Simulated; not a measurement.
**Li3Sb2Pt3: what a guessed cell relaxes into**

Where does this trial cell of Li3Sb2Pt3 go when cell and atoms are let free?

Computed with an electronic-structure code (DFT PBE, scalar-relativistic, plane waves, PAW, unless a step's input says otherwise).

**1. The system as given**

The structure is trigonal, space group R-3m (No. 166). Conventional cell: a = 6.426 Å, b = 6.426 Å, c = 12.879 Å, α = 90.00°, β = 90.00°, γ = 120.00°. Li (site symmetry 2/m) has 2 Sb at 1.86 Å in its first shell of neighbours. Sb (site symmetry 3m) is surrounded by 3 Li at 1.86 Å and 1 Pt at 2.02 Å. Around Pt (site symmetry -3m) lie 2 Sb at 2.02 Å. Around Pt (site symmetry 3m) lie 1 Pt at 1.80 Å.

Coordinates:

```
CELL_PARAMETERS angstrom
3.21286 1.85494 4.29304
-3.21286 1.85494 4.29304
0.00000 -3.70989 4.29304
ATOMIC_POSITIONS crystal
Li 0.50000 0.50000 0.00000
Li 0.00000 0.50000 0.50000
Li 0.50000 0.00000 0.50000
Sb 0.65671 0.65671 0.65671
Sb 0.34329 0.34329 0.34329
Pt 0.50000 0.50000 0.50000
Pt 0.06978 0.06978 0.06978
Pt 0.93022 0.93022 0.93022
```

A structure generator made this guess: random cell by space group and Wyckoff sites (R-3m, No. 166). Its size is a rough estimate.

**2. A first look at the guess**

Input file input.yaml:

```yaml
crystal:
  lattice:
    - [3.21285855, 1.85494475, 4.29304066]
    - [-3.21285855, 1.85494475, 4.29304066]
    - [0.0, -3.7098895, 4.29304066]
  atoms:
    - { symbol: Li, position: [0.5, 0.5, 0.0] }
    - { symbol: Li, position: [0.0, 0.5, 0.5] }
    - { symbol: Li, position: [0.5, 0.0, 0.5] }
    - { symbol: Sb, position: [0.65671196, 0.65671196, 0.65671196] }
    - { symbol: Sb, position: [0.34328804, 0.34328804, 0.34328804] }
    - { symbol: Pt, position: [0.5, 0.5, 0.5] }
    - { symbol: Pt, position: [0.06977647, 0.06977647, 0.06977647] }
    - { symbol: Pt, position: [0.93022353, 0.93022353, 0.93022353] }
basis:
  ecutwfc: 420
kpoints:
  mp_grid: { grid: [3, 3, 3] }
hamiltonian:
  xc: pbe
scf:
  occupations: { method: gaussian, width: 0.1 }
  lower_state_search: "off"
output:
  forces: true
  stress: true
  eigenvalues: true
```

Started as:

```
$ dft run input.yaml --threads 1 --pin off --max-ram 2560MiB --backend cpu --events-out ev --progress --plain --runs-dir out
```

Log (excerpt; [...] marks lines left out):

```text
Warning: RAYON_NUM_THREADS=1 ignored (pool sized by the plan → 1); use --threads N
[...]
Pseudopotentials: kind: paw
Pseudopotential: Li, paw, valence charge 3, recommended cutoff 420 eV (normal), Li.paw
Pseudopotential: Sb, paw, valence charge 15, recommended cutoff 420 eV (normal), Sb.paw
Pseudopotential: Pt, paw, valence charge 18, recommended cutoff 420 eV (normal), Pt.paw
Functional definition: PBE
[...]
Crystal: 8 atoms, lattice volume = 153.511 Å³
Basis set: ecut = 420 eV, 3039 PW (Γ), exchange–correlation on 80×80×80 points (8 copies of the dense FFT grid, shifted against one another)
Bands: 56, of which v1, the nominal top of the filled ones, is band 47 counted from 1 (46 counted from 0)
Symmetry: 12 space group operations
Space group: R-3m (ITA 166), of the structure as read, at distance tolerance 5.4e-5 Å
k-points: 6 of 27
[...]
SCF iter   1: F=—  HF=-51118.806569 eV  |F-HF|=—  |Δ(HF+E_count)|=         —  Δρ=1.39e-2  dr2=5.16e-1  ethr=1.77e-3  ⟨swp⟩=7.5  Hψ=1355  notcnv=0  defer=4
[...]
SCF iter   8: F=-51118.794663 eV  HF=-51118.794663 eV  |F-HF|=2.24e-8  |Δ(HF+E_count)|=   4.70e-7  Δρ=7.26e-6  dr2=9.23e-8  ethr=1.08e-10  ⟨swp⟩=8.8  Hψ=1480  notcnv=0
[...]
SCF converged after 8 iterations
Free energy (F): -51118.794663 eV
[...]
E sigma→0 (E₀):  -51118.756377 eV
Entropy (-TS):   -0.076573 eV (-9.572 meV/atom)
Fermi energy:    10.633156 eV
[...]
--- Forces (eV/Å), atoms counted from 1 ---
  atom   1  Li     0.00000000     0.00000000     0.00000000
  atom   2  Li     0.00000000     0.00000000     0.00000000
  atom   3  Li    -0.00000000    -0.00000000     0.00000000
  atom   4  Sb     0.00000000     0.00000000    18.16038504
  atom   5  Sb    -0.00000000    -0.00000000   -18.16038504
  atom   6  Pt     0.00000000     0.00000000     0.00000000
  atom   7  Pt     0.00000000     0.00000000    43.88985679
  atom   8  Pt    -0.00000000    -0.00000000   -43.88985679
[...]
--- Stress (GPa, compression-positive) ---
       45.434942      -0.000000       0.000000
        0.000000      45.434942       0.000000
        0.000000       0.000000     154.420865
  P = ⅓ Tr σ = 81.7636 GPa (817.636 kbar)
--- Band table (eV; the first three rows and the last of 6) ---
[...]
```

Wall time 3 s (1 thread of Intel Xeon at 2.70GHz, shared host); peak memory 0.45 GiB.

The probe gives pressure 81.8 GPa, largest force 43.89 eV/Å, gap on this mesh none (metal). A guess like this is first relaxed loosely on the coarse mesh.

**3. Rough relaxation on the coarse mesh**

Edit input.yaml of step 2 so:

```diff
@@ -27 +27,6 @@
   eigenvalues: true
+relax:
+  adjacent_minimum: "off"
+  f_tol: 0.04
+  max_steps: 70
+  cell: { stress_tol: 0.4 }
```

Started as:

```
$ dft run input.yaml --threads 1 --pin off --max-ram 2560MiB --backend cpu --events-out ev --progress --plain --runs-dir out
```

Log:

```text
Warning: RAYON_NUM_THREADS=1 ignored (pool sized by the plan → 1); use --threads N
Engine: dft, x86_64-unknown-linux-gnu
[... 5 set-up lines as earlier in the session ...]
  parameter kappa = 0.804
  parameter beta = 0.06672455060314922
  exchange = pbe_x(kappa = kappa, mu = beta*pi^2/3)
  correlation = pbe_c(beta = beta)
Crystal: 8 atoms, lattice volume = 153.511 Å³
Basis set: ecut = 420 eV, 3039 PW (Γ), exchange–correlation on 80×80×80 points (8 copies of the dense FFT grid, shifted against one another)
Bands: 56, of which v1, the nominal top of the filled ones, is band 47 counted from 1 (46 counted from 0)
[... 2 set-up lines as earlier in the session ...]
k-points: 6 of 27
Non-local potential: Li, projectors of the file, l = 0: 3, l = 1: 2, l = 2: 1
Non-local potential: Sb, projectors of the file, l = 0: 2, l = 1: 2, l = 2: 2, l = 3: 2
Non-local potential: Pt, projectors of the file, l = 0: 3, l = 1: 2, l = 2: 2, l = 3: 1
PAW form: soft (Blöchl's): semilocal exchange-correlation on the pseudo side does not see the compensation charge
PAW one-centre angular grid: Li, 110 points (default); XC on 64 Gauss nodes
PAW one-centre angular grid: Sb, 590 points (default); XC on 64 Gauss nodes
PAW one-centre angular grid: Pt, 590 points (default); XC on 64 Gauss nodes
Initial density: superposition of atomic densities (neutral atoms: chi_scale 0, normalization atom), corrected by the library's trained network
Initial wavefunctions: pseudopotential atomic-orbital guess
Functional: x = pbe(κ = 0.804, μ = 0.2195149727645171), c = pbe(β = 0.06672455060314922)
SCF iter   1: F=—  HF=-51118.806569 eV  |F-HF|=—  |Δ(HF+E_count)|=         —  Δρ=1.39e-2  dr2=5.16e-1  ethr=1.77e-3  ⟨swp⟩=7.5  Hψ=1355  notcnv=0  defer=4
preconditioner: auto → LDOS  [metal: Δε(μ)=0.008 eV  Ē_g=7.513 eV  σ=0.100 eV  W_gap=0.05  n_scr=50 (ndim 8)  ℏωp=19.7 eV  f_vac=0.020  D(μ)=13.97/eV (n_scr^D=160)  β→1.0]
SCF iter   2: F=—  HF=-51118.798260 eV  |F-HF|=—  |Δ(HF+E_count)|=   8.31e-3  Δρ=5.70e-3  dr2=6.49e-2  ethr=5.55e-4  ⟨swp⟩=2.0  Hψ=494  notcnv=0  defer=12
preconditioner: auto → Kerker (q_TF=auto, 2.510 Å⁻¹)  [metal: Δε(μ)=0.027 eV  Ē_g=7.506 eV  σ=0.100 eV  W_gap=0.15  n_scr=50 (ndim 8)  ℏωp=19.7 eV  f_vac=0.006  D(μ)=14.97/eV (n_scr^D=208)  β→0.5]
SCF iter   3: F=—  HF=-51118.795462 eV  |F-HF|=—  |Δ(HF+E_count)|=   2.80e-3  Δρ=2.83e-3  dr2=3.47e-2  ethr=6.98e-5  ⟨swp⟩=2.0  Hψ=352  notcnv=0  defer=12
SCF iter   4: F=—  HF=-51118.794789 eV  |F-HF|=—  |Δ(HF+E_count)|=   6.73e-4  Δρ=1.34e-3  dr2=8.83e-3  ethr=3.73e-5  ⟨swp⟩=1.0  Hψ=324  notcnv=0  defer=12
SCF iter   5: F=—  HF=-51118.794677 eV  |F-HF|=—  |Δ(HF+E_count)|=   1.11e-4  Δρ=4.72e-4  dr2=1.12e-3  ethr=9.50e-6  ⟨swp⟩=1.0  Hψ=324  notcnv=0  defer=12
SCF iter   6: F=—  HF=-51118.794647 eV  |F-HF|=—  |Δ(HF+E_count)|=   3.05e-5  Δρ=8.41e-5  dr2=2.93e-5  ethr=1.20e-6  ⟨swp⟩=1.0  Hψ=324  notcnv=0  defer=12
SCF iter   7: F=—  HF=-51118.794663 eV  |F-HF|=—  |Δ(HF+E_count)|=   1.58e-5  Δρ=2.47e-5  dr2=1.03e-6  ethr=3.16e-8  ⟨swp⟩=2.0  Hψ=444  notcnv=0  defer=12
SCF iter   8: F=-51118.794663 eV  HF=-51118.794663 eV  |F-HF|=2.23e-8  |Δ(HF+E_count)|=   4.70e-7  Δρ=7.26e-6  dr2=9.24e-8  ethr=1.08e-10  ⟨swp⟩=8.8  Hψ=1475  notcnv=0
SCF 1 converged in 8 iterations: F = -51118.794663 eV  dr2 = 9.24e-8
relax step   1: F+E_penalty+E_count = -51118.79466315 eV  Δ(F+E_penalty+E_count) = +0.000e0 eV  max|allowed force component| = 4.389e1 eV/Å  Δτ_max = 0.0000 Å  P = +81.764 GPa  Ω = 153.511 Å³  (8 SCF iters, dr2 threshold 1.00e-7 eV, accepted)
[... from here on, the SCF cycles and remarks between the steps are left out ...]
relax step   2: F+E_penalty+E_count = -51132.32910091 eV  Δ(F+E_penalty+E_count) = -1.353e1 eV  max|allowed force component| = 8.843e0 eV/Å  Δτ_max = 0.1935 Å  P = +37.138 GPa  Ω = 161.211 Å³  energy of the carried Pulay correction = -4.174e-3 eV  (9 SCF iters, dr2 threshold 8.00e-7 eV, accepted)
relax step   3: F+E_penalty+E_count = -51137.93713347 eV  Δ(F+E_penalty+E_count) = -5.608e0 eV  max|allowed force component| = 5.749e0 eV/Å  Δτ_max = 0.1519 Å  P = +20.798 GPa  Ω = 175.879 Å³  energy of the carried Pulay correction = -1.159e-2 eV  (8 SCF iters, dr2 threshold 8.00e-7 eV, accepted)
relax step   4: F+E_penalty+E_count = -51142.30535855 eV  Δ(F+E_penalty+E_count) = -4.368e0 eV  max|allowed force component| = 4.073e0 eV/Å  Δτ_max = 0.1945 Å  P = +11.696 GPa  Ω = 184.989 Å³  energy of the carried Pulay correction = -1.587e-2 eV  (8 SCF iters, dr2 threshold 8.00e-7 eV, accepted)
relax step   5: F+E_penalty+E_count = -51144.71619771 eV  Δ(F+E_penalty+E_count) = -2.411e0 eV  max|allowed force component| = 7.379e-1 eV/Å  Δτ_max = 0.1996 Å  P = +9.787 GPa  Ω = 190.998 Å³  energy of the carried Pulay correction = -1.858e-2 eV  (8 SCF iters, dr2 threshold 8.00e-7 eV, accepted)
relax step   6: F+E_penalty+E_count = -51145.62747761 eV  Δ(F+E_penalty+E_count) = -9.113e-1 eV  max|allowed force component| = 7.424e-1 eV/Å  Δτ_max = 0.0326 Å  P = +5.164 GPa  Ω = 207.386 Å³  energy of the carried Pulay correction = -2.550e-2 eV  (7 SCF iters, dr2 threshold 8.00e-7 eV, accepted)
relax step   7: F+E_penalty+E_count = -51145.86429270 eV  Δ(F+E_penalty+E_count) = -2.368e-1 eV  max|allowed force component| = 4.313e-1 eV/Å  Δτ_max = 0.0246 Å  P = -1.193 GPa  Ω = 225.872 Å³  energy of the carried Pulay correction = -3.261e-2 eV  (7 SCF iters, dr2 threshold 8.00e-7 eV, accepted)
relax step   8: F+E_penalty+E_count = -51145.90246986 eV  Δ(F+E_penalty+E_count) = -3.818e-2 eV  max|allowed force component| = 2.028e-1 eV/Å  Δτ_max = 0.0327 Å  P = +0.162 GPa  Ω = 221.803 Å³  energy of the carried Pulay correction = -3.110e-2 eV  (6 SCF iters, dr2 threshold 8.00e-7 eV, accepted)
relax step   9: F+E_penalty+E_count = -51145.90363423 eV  Δ(F+E_penalty+E_count) = -1.164e-3 eV  max|allowed force component| = 1.463e-2 eV/Å  Δτ_max = 0.0057 Å  P = -0.033 GPa  Ω = 222.339 Å³  energy of the carried Pulay correction = -3.130e-2 eV  (4 SCF iters, dr2 threshold 8.00e-7 eV, accepted)
relax step  10: F+E_penalty+E_count = -51146.63589953 eV  Δ(F+E_penalty+E_count) = -7.323e-1 eV  max|allowed force component| = 2.982e-2 eV/Å  Δτ_max = 0.0000 Å  P = +4.727 GPa  Ω = 222.339 Å³  stress off target by 6.85e0 GPa  SCF on the basis re-selected at this cell (its energy is not comparable with the rows above)  (8 SCF iters)
relax step  11: F+E_penalty+E_count = -51147.28097279 eV  Δ(F+E_penalty+E_count) = -6.451e-1 eV  max|allowed force component| = 5.836e-2 eV/Å  Δτ_max = 0.0215 Å  P = +3.369 GPa  Ω = 239.539 Å³  energy of the carried Pulay correction = -3.130e-3 eV  (7 SCF iters, dr2 threshold 8.00e-7 eV, accepted)
relax step  12: F+E_penalty+E_count = -51147.70225754 eV  Δ(F+E_penalty+E_count) = -4.213e-1 eV  max|allowed force component| = 1.054e-1 eV/Å  Δτ_max = 0.0220 Å  P = +1.862 GPa  Ω = 258.301 Å³  energy of the carried Pulay correction = -8.780e-3 eV  (8 SCF iters, dr2 threshold 8.00e-7 eV, accepted)
relax step  13: F+E_penalty+E_count = -51147.92648516 eV  Δ(F+E_penalty+E_count) = -2.242e-1 eV  max|allowed force component| = 5.092e-2 eV/Å  Δτ_max = 0.0076 Å  P = +0.800 GPa  Ω = 276.925 Å³  energy of the carried Pulay correction = -1.480e-2 eV  (8 SCF iters, dr2 threshold 8.00e-7 eV, accepted)
relax step  14: F+E_penalty+E_count = -51147.96194589 eV  Δ(F+E_penalty+E_count) = -3.546e-2 eV  max|allowed force component| = 1.380e-2 eV/Å  Δτ_max = 0.0032 Å  P = -0.103 GPa  Ω = 290.078 Å³  energy of the carried Pulay correction = -1.867e-2 eV  (8 SCF iters, dr2 threshold 8.00e-7 eV, accepted)
relax step  15: F+E_penalty+E_count = -51148.05258333 eV  Δ(F+E_penalty+E_count) = -9.064e-2 eV  max|allowed force component| = 1.676e-2 eV/Å  Δτ_max = 0.0000 Å  P = +0.482 GPa  Ω = 290.078 Å³  stress off target by 7.31e-1 GPa  SCF on the basis re-selected at this cell (its energy is not comparable with the rows above)  (8 SCF iters)
relax step  16: F+E_penalty+E_count = -51148.07956643 eV  Δ(F+E_penalty+E_count) = -2.698e-2 eV  max|allowed force component| = 9.595e-3 eV/Å  Δτ_max = 0.0033 Å  P = +0.242 GPa  Ω = 298.314 Å³  energy of the carried Pulay correction = -1.008e-3 eV  (8 SCF iters, dr2 threshold 8.00e-7 eV, accepted)
relax step  17: F+E_penalty+E_count = -51148.08733864 eV  Δ(F+E_penalty+E_count) = -7.772e-3 eV  max|allowed force component| = 4.365e-2 eV/Å  Δτ_max = 0.0004 Å  P = -0.028 GPa  Ω = 306.437 Å³  energy of the carried Pulay correction = -2.219e-3 eV  (10 SCF iters, accepted)
relax step  18: F+E_penalty+E_count = -51148.08677775 eV  Δ(F+E_penalty+E_count) = +5.609e-4 eV  max|allowed force component| = 9.462e-2 eV/Å  Δτ_max = 0.0067 Å  P = +0.105 GPa  Ω = 306.664 Å³  energy of the carried Pulay correction = -2.206e-3 eV  (8 SCF iters, dr2 threshold 1.19e-7 eV, rejected (line search))
relax step  19: F+E_penalty+E_count = -51148.08752471 eV  Δ(F+E_penalty+E_count) = -1.861e-4 eV  max|allowed force component| = 1.779e-3 eV/Å  Δτ_max = 0.0021 Å  P = +0.005 GPa  Ω = 306.676 Å³  energy of the carried Pulay correction = -2.243e-3 eV  (8 SCF iters, accepted)
relax step  20: F+E_penalty+E_count = -51148.08926444 eV  Δ(F+E_penalty+E_count) = -1.740e-3 eV  max|allowed force component| = 1.765e-3 eV/Å  Δτ_max = 0.0000 Å  P = -0.005 GPa  Ω = 306.676 Å³  stress off target by 2.10e-2 GPa  SCF on the basis re-selected at this cell (its energy is not comparable with the rows above)  (5 SCF iters)
basis re-selected at this cell: Δ(F+E_penalty+E_count) = -1.740e-3 eV, ΔP = -0.011 GPa vs the last step (what re-selecting the basis moved, of the pressure what is left beyond the Pulay correction that the steps carried, after the strain that the cell walked since its last selection, with what the two solves' SCF thresholds leave and, on support functions, any second-order correction that the steps lacked; it is no measure of the basis error at this ecutwfc). The dense FFT grid was sized anew with the basis: this SCF ran on 48×48×48 points, the steps before it on 45×45×45, so part of this shift can come from that change (see relax.cell in the input reference). This SCF's stress stands 2.10e-2 GPa from its target on what of the cell is left free (relax.cell.stress_tol is 4.00e-1 GPa) and its largest allowed force component is 1.77e-3 eV/Å (relax.f_tol is 4.00e-2 eV/Å): within both
SCF converged after 5 iterations
Free energy (F): -51148.089264 eV
Harris-Foulkes:  -51148.089264 eV  (|F-HF|=1.11e-9)
Internal energy: -51148.063221 eV  (E = F + TS)
E sigma→0 (E₀):  -51148.076243 eV
Entropy (-TS):   -0.026043 eV (-3.255 meV/atom)
Fermi energy:    3.012016 eV
--- Per-component energies (eV) ---
  E_band       = -2187.728311
  E_kinetic    = 2392.004510
  E_local      = -16263.700606  (includes V_loc(G=0)·N_el)
  E_nonlocal   = 1232.333949
  E_hartree    = 6744.812330
  E_xc         = -1087.076288
  E_vxc        = -1131.823524  (∫ρ·V_xc dr)
  E_paw        = -37582.958489  (= ΣΔE_a)
  E_vpaw       = -1906.170909  (= ΣTr[D̂ρ^β])
  E_aug_tail   = 0.000647  (compensation charges beyond the density's cutoff)
  E_ewald      = -6583.479275
  E_smearing   = -0.026043  (= −TS)
  E_closure    = 0.000000  (closes the sum)
  Σ components = -51148.089264   (vs F -51148.089264, Δ=0.00e0)
--- Forces (eV/Å), atoms counted from 1 ---
  atom   1  Li     0.00000000    -0.00000000     0.00000000
  atom   2  Li    -0.00000000    -0.00000000     0.00000000
  atom   3  Li    -0.00000000    -0.00000000     0.00000000
  atom   4  Sb     0.00000000    -0.00000000    -0.00176532
  atom   5  Sb    -0.00000000     0.00000000     0.00176532
  atom   6  Pt    -0.00000000     0.00000000    -0.00000000
  atom   7  Pt    -0.00000000     0.00000000    -0.00023350
  atom   8  Pt     0.00000000    -0.00000000     0.00023350
  max |Σ_I F_I| component: 6.94e-18 eV/Å
--- Stress (GPa, compression-positive) ---
        0.002296      -0.000000       0.000000
       -0.000000       0.002296      -0.000000
        0.000000      -0.000000      -0.021028
  P = ⅓ Tr σ = -0.0055 GPa (-0.055 kbar)
--- Band table (eV; the first three rows and the last of 6) ---
  k-point 0: bands = ["-94.3510", "-93.9825", "-93.9446", "-49.1273", "-49.0504", "-48.5463", "-48.3461", "-48.3461", "-47.9544", "-47.9544", "-47.9007", "-47.9007", "-43.9348", "-43.9347", "-43.9347", "-25.4579", "-25.4340", "-25.3968", "-25.3968", "-25.3964", "-25.3964", "-25.3580", "-25.3580", "-25.3563", "-25.3563", "-6.6197", "-5.9470", "-2.6172", "-0.1391", "-0.1391", "-0.1101", "-0.1101", "0.4516", "0.5113", "1.5586", "1.5586", "1.5746", "1.6811", "1.6811", "1.8639", "1.8639", "2.0350", "2.0816", "2.0816", "2.3629", "2.3629", "2.6356", "3.7192", "3.7192", "5.0427", "5.0427", "7.0395", "7.4908", "7.4908", "7.8352", "8.2524"]
[... 3 lines left out ...]
--- Relaxed structure (17 steps of the walk, 16 accepted, 3 SCFs on fresh bases) ---
  F+E_penalty+E_count = -51148.08926444 eV   max|allowed force component| = 1.765e-3 eV/Å   (the final SCF, on the basis selected at the relaxed cell)
  cell:  # Å, volume = 306.6758 Å³
    - [4.654716913829858, 2.687402063201172, 4.086037215401545]
    - [-4.654716913829858, 2.687402063201172, 4.086037215401545]
    - [1.2727717066587612e-16, -5.374804126402344, 4.086037215401545]
  atoms:
    - { symbol: Li, position: [0.5, 0.5, 0.0] }
    - { symbol: Li, position: [0.0, 0.5, 0.5] }
    - { symbol: Li, position: [0.5, 0.0, 0.5] }
    - { symbol: Sb, position: [0.7016823636167759, 0.7016823636167759, 0.7016823636167759] }
    - { symbol: Sb, position: [0.298317636383224, 0.298317636383224, 0.298317636383224] }
    - { symbol: Pt, position: [0.49999999999999994, 0.49999999999999994, 0.49999999999999994] }
    - { symbol: Pt, position: [0.09867822251206479, 0.09867822251206476, 0.09867822251206478] }
    - { symbol: Pt, position: [0.9013217774879354, 0.9013217774879354, 0.9013217774879354] }
```

It took 99 s on 1 thread of Intel Xeon at 2.70GHz, shared host; peak memory 0.58 GiB.

The steps of the relaxation:

| step | E - E(step 1) (eV/cell) | largest force component (eV/Å) | pressure (GPa) | volume (Å³) |
| --- | --- | --- | --- | --- |
| 1 | 0.0000 | 43.8899 | 81.76 | 153.51 |
| 2 | -13.5344 | 8.8429 | 37.14 | 161.21 |
| 3 | -19.1425 | 5.7492 | 20.80 | 175.88 |
| 4 | -23.5107 | 4.0731 | 11.70 | 184.99 |
| 5 | -25.9215 | 0.7379 | 9.79 | 191.00 |
| 6 | -26.8328 | 0.7424 | 5.16 | 207.39 |
| 7 | -27.0696 | 0.4313 | -1.19 | 225.87 |
| 8 | -27.1078 | 0.2028 | 0.16 | 221.80 |
| 9 | -27.1090 | 0.0146 | -0.03 | 222.34 |
| 10 | -27.8412 | 0.0298 | 4.73 | 222.34 |
| 11 | -28.4863 | 0.0584 | 3.37 | 239.54 |
| 12 | -28.9076 | 0.1054 | 1.86 | 258.30 |
| 13 | -29.1318 | 0.0509 | 0.80 | 276.92 |
| 14 | -29.1673 | 0.0138 | -0.10 | 290.08 |
| 15 | -29.2579 | 0.0168 | 0.48 | 290.08 |
| 16 | -29.2849 | 0.0096 | 0.24 | 298.31 |
| 17 | -29.2927 | 0.0437 | -0.03 | 306.44 |
| 18 | -29.2921 | 0.0946 | 0.10 | 306.66 |
| 19 | -29.2929 | 0.0018 | 0.01 | 306.68 |
| 20 | -29.2946 | 0.0018 | -0.01 | 306.68 |

Step 1 is the start. Steps 10, 15, 20 each repeat the geometry before them on a plane-wave basis chosen anew, so the energy can jump there without any move. Step 18 was tried and not accepted.

Lengths and angles in the start's conventional setting:

|  | before | after | change |
| --- | --- | --- | --- |
| a (Å) | 6.426 | 9.309 | +44.9 % |
| b (Å) | 6.426 | 9.309 | +44.9 % |
| c (Å) | 12.879 | 12.258 | -4.8 % |
| volume (Å³/atom) | 19.19 | 38.33 | +99.8 % |
| shortest distance (Å) | 1.797 | 2.419 | +34.6 % |
| space group (0.01 Å) | R-3m | R-3m | same |

Forces and stress were held to the start's 12 operations: a distortion of lower symmetry was not tested.

(Continued in part 2 of 2.)
